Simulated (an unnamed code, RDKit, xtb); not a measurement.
# C3H10OSi2: ranking a sample of isomers, part 2 of 2

A sample of isomers of C3H10OSi2 is drawn. Aim: find which of them has the lowest free energy at 298.15 K, then its properties. The sample is small against all isomers, and the most stable one of this formula need not be in it.

xtb, the unnamed code and PySCF; isolated molecules. Earlier steps stand in the parts before.

## 6. The relaxed candidates

```
label     spin  r2SCAN-D4/def2-SVP (kcal/mol)  PBE-D3(BJ)/def2-SVP, relaxed (kcal/mol)  time
c732d  singlet                            0.0                                      0.0  18 s
c466a  singlet                            6.5                                      8.0  36 s
c247a  singlet                            9.3                                     11.6  40 s
```

c732d: Bond lengths: C1–C2 1.564 Å, C2–C3 1.564 Å, O4–Si5 1.674 Å, C1–Si6 1.899 Å, C3–Si6 1.899 Å, O4–Si6 1.678 Å, Si5–H7 1.506 Å, Si5–H8 1.506 Å, Si5–H9 1.500 Å, Si6–H10 1.503 Å, C1–H11 1.107 Å, C1–H12 1.111 Å, C2–H13 1.111 Å, C2–H14 1.110 Å, C3–H15 1.111 Å, C3–H16 1.107 Å. Some angles: C1–C2–C3 101.1°, C2–C1–Si6 85.6°, C2–C3–Si6 85.6°, Si5–O4–Si6 140.7°, C1–Si6–C3 78.9°, C1–Si6–O4 121.4°, C3–Si6–O4 121.4°, C1–C2–H13 114.6°, C1–C2–H14 109.9°, C3–C2–H13 114.6°.

c466a: Bond lengths: C1–C2 1.348 Å, C2–C3 1.498 Å, C3–Si5 1.900 Å, O4–Si5 1.674 Å, O4–Si6 1.676 Å, C1–H7 1.101 Å, C1–H8 1.103 Å, C2–H9 1.106 Å, C3–H10 1.111 Å, C3–H11 1.113 Å, Si5–H12 1.502 Å, Si5–H13 1.508 Å, Si6–H14 1.503 Å, Si6–H15 1.505 Å, Si6–H16 1.503 Å. Some angles: C1–C2–C3 125.6°, C2–C3–Si5 110.3°, C3–Si5–O4 109.8°, Si5–O4–Si6 140.9°, C1–C2–H9 118.4°, C3–C2–H9 115.9°, C2–C1–H7 121.4°, C2–C1–H8 121.5°, C2–C3–H10 111.6°, C2–C3–H11 111.8°.

c247a: Bond lengths: C1–C2 1.522 Å, C1–C3 1.522 Å, C2–C3 1.503 Å, O4–Si5 1.671 Å, C1–Si6 1.867 Å, O4–Si6 1.682 Å, Si5–H7 1.502 Å, Si5–H8 1.507 Å, Si5–H9 1.505 Å, Si6–H10 1.509 Å, Si6–H11 1.504 Å, C1–H12 1.105 Å, C2–H13 1.102 Å, C2–H14 1.101 Å, C3–H15 1.103 Å, C3–H16 1.101 Å. Some angles: C1–C2–C3 60.4°, C2–C1–C3 59.2°, C2–C1–Si6 119.6°, C3–C1–Si6 120.0°, C1–C3–C2 60.4°, Si5–O4–Si6 142.2°, C1–Si6–O4 107.4°, C1–C2–H13 117.8°, C1–C2–H14 117.7°, C3–C2–H13 117.6°.

## 7. Vibrations and thermal terms

The lowest few in one piece go on as finalists. In this search the thermal terms come from GFN2-xTB at its own nearest minimum. The first, c732d:

start.xyz reads:

```xyz
16
c732d
C     -1.366495    -0.826476    -1.419706
C     -2.882005    -0.482555    -1.595315
C     -3.095453     0.538152    -0.429766
O     -0.443537     0.567329     1.216055
Si     0.522602     1.922933     1.037215
Si    -1.610726    -0.314183     0.392889
H     -0.321550     3.157017     0.853921
H      1.428398     1.776546    -0.157497
H      1.354131     2.068221     2.277589
H     -1.985981    -1.449695     1.302708
H     -1.045333    -1.845231    -1.709590
H     -0.730912    -0.091046    -1.957261
H     -3.155153    -0.098927    -2.601206
H     -3.498562    -1.389633    -1.421739
H     -2.832008     1.567264    -0.754289
H     -4.098081     0.564199     0.038310
```

On the command line:

```
$ xtb start.xyz --gfn 2 --ohess tight
```

Standard output, shortened:

```text
* xtb version 6.7.1
[...]
          :  # basis functions                  46          :
[...]
          :  # electrons                        36          :
[...]
          :  Hamiltonian                  GFN2-xTB          :
[...]
          :  net charge                          0          :
          :  unpaired electrons                  0          :
[...]
   *** convergence criteria satisfied after 13 iterations ***
[...]
   *** GEOMETRY OPTIMIZATION CONVERGED AFTER 14 ITERATIONS ***
[...]
   *** convergence criteria satisfied after 3 iterations ***
[...]
         ::                     SUMMARY                     ::
         :::::::::::::::::::::::::::::::::::::::::::::::::::::
         :: total energy             -19.126538625423 Eh    ::
         :: gradient norm              0.000214963140 Eh/a0 ::
         :: HOMO-LUMO gap              4.942074215872 eV    ::
         ::.................................................::
         :: SCC energy               -19.341555679679 Eh    ::
         :: -> isotropic ES            0.052027377330 Eh    ::
         :: -> anisotropic ES          0.004041199371 Eh    ::
         :: -> anisotropic XC          0.005547804146 Eh    ::
         :: -> dispersion             -0.010842012975 Eh    ::
         :: repulsion energy           0.215017054256 Eh    ::
         :: add. restraining           0.000000000000 Eh    ::
         :: total charge               0.000000000000 e     ::
         :::::::::::::::::::::::::::::::::::::::::::::::::::::
[...]
        18        2.0000           -0.3719084             -10.1201 (HOMO)
        19                         -0.1902902              -5.1781 (LUMO)
[...]
molecular dipole:
                 x           y           z       tot (Debye)
 q only:        0.329       0.164       0.349
   full:        0.043       0.088      -0.045       0.274
molecular quadrupole (traceless):
[...]
          | TOTAL ENERGY              -19.126538625468 Eh   |
          | TOTAL ENTHALPY            -18.998802384469 Eh   |
          | TOTAL FREE ENERGY         -19.041622989521 Eh   |
          | GRADIENT NORM               0.000214972076 Eh/α |
[...]
```

## 8. Zero-point energy and free-energy terms

As xtb prints them, at 298.15 K, with its own treatment of low modes:

```
label              SMILES     spin  lowest mode (cm⁻¹)  zero-point (kcal/mol)  G − E (kcal/mol)
c732d   [SiH3]O[SiH]1CCC1  singlet                 33i                   74.3              53.3
c466a   C=CC[SiH2]O[SiH3]  singlet                  37                   71.4              49.0
c247a  [SiH3]O[SiH2]C1CC1  singlet                 52i                   72.4              51.1
```

c732d, c247a keep an imaginary mode, so the thermal terms were not taken at a true minimum.

## 9. Last filter: a higher level

Single points at CCSD(T)/def2-SVP + MP2/def2-TZVPP - MP2/def2-SVP on the refined geometries decide the order.

c732d, CCSD(T)/def2-SVP:

input.yaml reads:

```yaml
crystal:
  periodic: [false, false, false]
  atoms:
    - {symbol: C, position_ang: [-1.366495, -0.826476, -1.419706]}
    - {symbol: C, position_ang: [-2.882005, -0.482555, -1.595315]}
    - {symbol: C, position_ang: [-3.095453, 0.538152, -0.429766]}
    - {symbol: O, position_ang: [-0.443537, 0.567329, 1.216055]}
    - {symbol: Si, position_ang: [0.522602, 1.922933, 1.037215]}
    - {symbol: Si, position_ang: [-1.610726, -0.314183, 0.392889]}
    - {symbol: H, position_ang: [-0.321550, 3.157017, 0.853921]}
    - {symbol: H, position_ang: [1.428398, 1.776546, -0.157497]}
    - {symbol: H, position_ang: [1.354131, 2.068221, 2.277589]}
    - {symbol: H, position_ang: [-1.985981, -1.449695, 1.302708]}
    - {symbol: H, position_ang: [-1.045333, -1.845231, -1.709590]}
    - {symbol: H, position_ang: [-0.730912, -0.091046, -1.957261]}
    - {symbol: H, position_ang: [-3.155153, -0.098927, -2.601206]}
    - {symbol: H, position_ang: [-3.498562, -1.389633, -1.421739]}
    - {symbol: H, position_ang: [-2.832008, 1.567264, -0.754289]}
    - {symbol: H, position_ang: [-4.098081, 0.564199, 0.038310]}
basis:
  gaussian:
    orbitals: def2-SVP
correlation:
  method: ccsd_t
  frozen_orbitals: {C: 1, H: 0, O: 1, Si: 5}
```

On the command line:

```
$ dft run input.yaml --threads 4 --pin off --max-ram 7830MiB --events-out events.jsonl --progress --plain --runs-dir runs
```

Standard output, shortened:

```text
Warning: RAYON_NUM_THREADS=4 ignored (pool sized by the plan → 4); use --threads N
Functional definition: HF
  name "HF"
[...]
1419 factors; integrals over basis functions are off by at most 1.2e-3 eV
[...]
mean field -21004.27687589 eV, -771.8929379786 hartree, gradient 2.4e-6 eV, S^2 0.000000; 0 other end points of the search recorded, 0 dependent functions left out
14 core orbitals not correlated: weight in the atoms' cores, before any rotation towards them, 1.000 or more for the frozen orbitals, at most 0.000 for the correlated occupied ones
reference -21004.27687589 eV, -771.8929379786 hartree; 18, 18 occupied and 110, 110 virtual orbitals, 1419 factors
second order -21.81453018 eV of doubles, -0.00000000 eV of singles
cycle   1  -22.97981383 eV  change    -1.2e0 eV  update   1.1e-1
[...]
cycle   8  -23.76782278 eV  change    1.8e-5 eV  update   2.9e-5
perturbative correction -0.69245345 eV, -0.0254471949 hartree
Total energy: -21028.73715211 eV, -772.7918365502 hartree
```

Run time: 19 s. Hardware: 4 threads of Arm Neoverse V2, shared host; peak memory 1.1 GiB.

## 10. c732d at MP2/def2-TZVPP

Edit input.yaml of step 9 so:

```diff
@@ -21,5 +21,5 @@
   gaussian:
-    orbitals: def2-SVP
+    orbitals: def2-TZVPP
 correlation:
-  method: ccsd_t
+  method: mp2
   frozen_orbitals: {C: 1, H: 0, O: 1, Si: 5}
```

On the command line:

```
$ dft run input.yaml --threads 4 --pin off --max-ram 7830MiB --events-out events.jsonl --progress --plain --runs-dir runs
```

Standard output:

```text
Warning: RAYON_NUM_THREADS=4 ignored (pool sized by the plan → 4); use --threads N
[... 2 set-up lines as earlier in the session ...]
  exchange = exact_x
  correlation = 0
2013 factors; integrals over basis functions are off by at most 1.1e-3 eV
mean field evaluation 1: about -21010.1937 eV, gradient 4.8e1 eV
mean field evaluation 2: about -21010.5580 eV, gradient 4.8e1 eV
mean field evaluation 4: about -21016.0588 eV, gradient 5.4e0 eV
mean field evaluation 8: about -21016.1587 eV, gradient 3.0e-1 eV
mean field evaluation 16: about -21016.1591 eV, gradient 1.2e-6 eV
mean field -21016.15913678 eV, -772.3296030123 hartree, gradient 1.2e-6 eV, S^2 0.000000; 0 other end points of the search recorded, 0 dependent functions left out
14 core orbitals not correlated: weight in the atoms' cores, before any rotation towards them, 1.000 or more for the frozen orbitals, at most 0.000 for the correlated occupied ones
reference -21016.15913678 eV, -772.3296030123 hartree; 18, 18 occupied and 316, 316 virtual orbitals, 2013 factors
second order -27.12607795 eV of doubles, -0.00000000 eV of singles
Total energy: -21043.28521473 eV, -773.3264679902 hartree
```

It took 7.8 s on 4 threads of Arm Neoverse V2, shared host; peak memory 1.2 GiB.

## 11. c466a at CCSD(T)/def2-SVP

input.yaml reads:

```yaml
crystal:
  periodic: [false, false, false]
  atoms:
    - {symbol: C, position_ang: [-2.329264, 1.070856, 0.708515]}
    - {symbol: C, position_ang: [-1.831060, 0.078044, 1.471385]}
    - {symbol: C, position_ang: [-1.705737, -1.357230, 1.061615]}
    - {symbol: O, position_ang: [0.530064, -0.793039, -0.740983]}
    - {symbol: Si, position_ang: [0.084959, -1.745770, 0.561012]}
    - {symbol: Si, position_ang: [0.838259, 0.805639, -1.137664]}
    - {symbol: H, position_ang: [-2.341694, 2.113410, 1.061238]}
    - {symbol: H, position_ang: [-2.746469, 0.873673, -0.293277]}
    - {symbol: H, position_ang: [-1.421292, 0.334004, 2.466443]}
    - {symbol: H, position_ang: [-2.357969, -1.593292, 0.193907]}
    - {symbol: H, position_ang: [-1.978932, -2.049339, 1.888734]}
    - {symbol: H, position_ang: [0.211635, -3.181340, 0.136980]}
    - {symbol: H, position_ang: [0.995812, -1.477634, 1.732056]}
    - {symbol: H, position_ang: [2.024174, 0.832753, -2.061372]}
    - {symbol: H, position_ang: [1.150387, 1.619217, 0.089983]}
    - {symbol: H, position_ang: [-0.341381, 1.405550, -1.849416]}
basis:
  gaussian:
    orbitals: def2-SVP
magnetization:
  spin_polarized: false
correlation:
  method: ccsd_t
  frozen_orbitals: {C: 1, H: 0, O: 1, Si: 5}
```

On the command line:

```
$ dft run input.yaml --threads 4 --pin off --max-ram 7830MiB --events-out events.jsonl --progress --plain --runs-dir runs
```

Standard output, shortened:

```text
Warning: RAYON_NUM_THREADS=4 ignored (pool sized by the plan → 4); use --threads N
[... 2 set-up lines as earlier in the session ...]
[...]
1414 factors; integrals over basis functions are off by at most 1.3e-3 eV
[...]
mean field -21004.20019137 eV, -771.8901198745 hartree, gradient 1.6e-6 eV, S^2 0.000000; 0 other end points of the search recorded, 0 dependent functions left out; unrestricted orbitals would lower it
14 core orbitals not correlated: weight in the atoms' cores, before any rotation towards them, 1.000 or more for the frozen orbitals, at most 0.000 for the correlated occupied ones
reference -21004.20019137 eV, -771.8901198745 hartree; 18, 18 occupied and 110, 110 virtual orbitals, 1414 factors
second order -21.59746508 eV of doubles, -0.00000000 eV of singles
cycle   1  -22.80464776 eV  change    -1.2e0 eV  update   1.1e-1
[...]
cycle   9  -23.65153912 eV  change   -1.6e-5 eV  update   1.7e-5
perturbative correction -0.70668119 eV, -0.0259700546 hartree
Total energy: -21028.55841168 eV, -772.7852679603 hartree
```

Run time: 20 s. Hardware: 4 threads of Arm Neoverse V2, shared host; peak memory 1.1 GiB.

For c466a the log finds that unrestricted Hartree-Fock orbitals lie lower, a sign to watch the closed-shell reference there.

## 12. The ranking

Energies in kcal/mol from c732d; G adds the thermal terms to the CCSD(T)/def2-SVP + MP2/def2-TZVPP - MP2/def2-SVP energy. The columns left of the relaxed level are at the tight-binding geometries.

```
label              SMILES     spin  GFN2-xTB  HF/STO-3G  r2SCAN-D4/def2-SVP  PBE-D3(BJ)/def2-SVP  HF/def2-SVP  MP2/def2-SVP  CCSD(T)/def2-SVP + MP2/def2-TZVPP - MP2/def2-SVP    G  share at equilibrium     T1
c732d   [SiH3]O[SiH]1CCC1  singlet       0.0        0.0                 0.0                  0.0          0.0           0.0                                               0.0  0.0                86.9 %  0.010
c466a   C=CC[SiH2]O[SiH3]  singlet       2.3       29.9                 6.5                  8.0          1.8           6.8                                               5.4  1.1                13.1 %  0.011
c247a  [SiH3]O[SiH2]C1CC1  singlet      -2.3       25.7                 9.3                 11.6          7.1           9.1                                              12.1  9.8               < 0.1 %  0.010
```

Lowest found: c732d, `[SiH3]O[SiH]1CCC1`, a singlet. Bond lengths: C1–C2 1.564 Å, C2–C3 1.564 Å, O4–Si5 1.674 Å, C1–Si6 1.899 Å, C3–Si6 1.899 Å, O4–Si6 1.678 Å, Si5–H7 1.506 Å, Si5–H8 1.506 Å, Si5–H9 1.500 Å, Si6–H10 1.503 Å, C1–H11 1.107 Å, C1–H12 1.111 Å, C2–H13 1.111 Å, C2–H14 1.110 Å, C3–H15 1.111 Å, C3–H16 1.107 Å. Some angles: C1–C2–C3 101.1°, C2–C1–Si6 85.6°, C2–C3–Si6 85.6°, Si5–O4–Si6 140.7°, C1–Si6–C3 78.9°, C1–Si6–O4 121.4°, C3–Si6–O4 121.4°, C1–C2–H13 114.6°, C1–C2–H14 109.9°, C3–C2–H13 114.6°.

```xyz
16

C    -1.3665   -0.8265   -1.4197
C    -2.8820   -0.4826   -1.5953
C    -3.0955    0.5382   -0.4298
O    -0.4435    0.5673    1.2161
Si    0.5226    1.9229    1.0372
Si   -1.6107   -0.3142    0.3929
H    -0.3216    3.1570    0.8539
H     1.4284    1.7765   -0.1575
H     1.3541    2.0682    2.2776
H    -1.9860   -1.4497    1.3027
H    -1.0453   -1.8452   -1.7096
H    -0.7309   -0.0910   -1.9573
H    -3.1552   -0.0989   -2.6012
H    -3.4986   -1.3896   -1.4217
H    -2.8320    1.5673   -0.7543
H    -4.0981    0.5642    0.0383
```

## 13. Summary of results

This closing draws on all 2 parts.

```
                                 quantity                                                                    value
                   lowest structure found                                               [SiH3]O[SiH]1CCC1, singlet
                            next finalist                     C=CC[SiH2]O[SiH3], singlet, 1.1 kcal/mol higher in G
share at equilibrium, among the finalists                                                                   86.9 %
                                   funnel  47 starts, 43 minima at GFN2-xTB, 8 screening runs, 3 relaxed, 3 ranked
```

**Reading.** `[SiH3]O[SiH]1CCC1` comes out lowest. Its margin of 1.1 kcal/mol is inside the likely error of CCSD(T)/def2-SVP + MP2/def2-TZVPP - MP2/def2-SVP with harmonic terms (about 1.5 kcal/mol), so the order of the first two is not settled. HF/STO-3G, r2SCAN-D4/def2-SVP, PBE-D3(BJ)/def2-SVP, HF/def2-SVP and MP2/def2-SVP already put its bonding pattern lowest among the structures in one piece; GFN2-xTB favours the singlet [SiH3]O[SiH2]C1CC1 (c247b, not a finalist). It still has an imaginary mode, so it is no strict minimum; a nearby shape lies a little lower. 4 minima inside the window were never screened. The search is not exhaustive (a finite list of starts, one conformer a finalist), so a lower isomer can't be ruled out. Only 14 drawn patterns were tried, so whole families of isomers are missing, and the result ranks this sample alone. The lowest isomer need not be the one that is made and kept in a bottle, which depends on barriers.
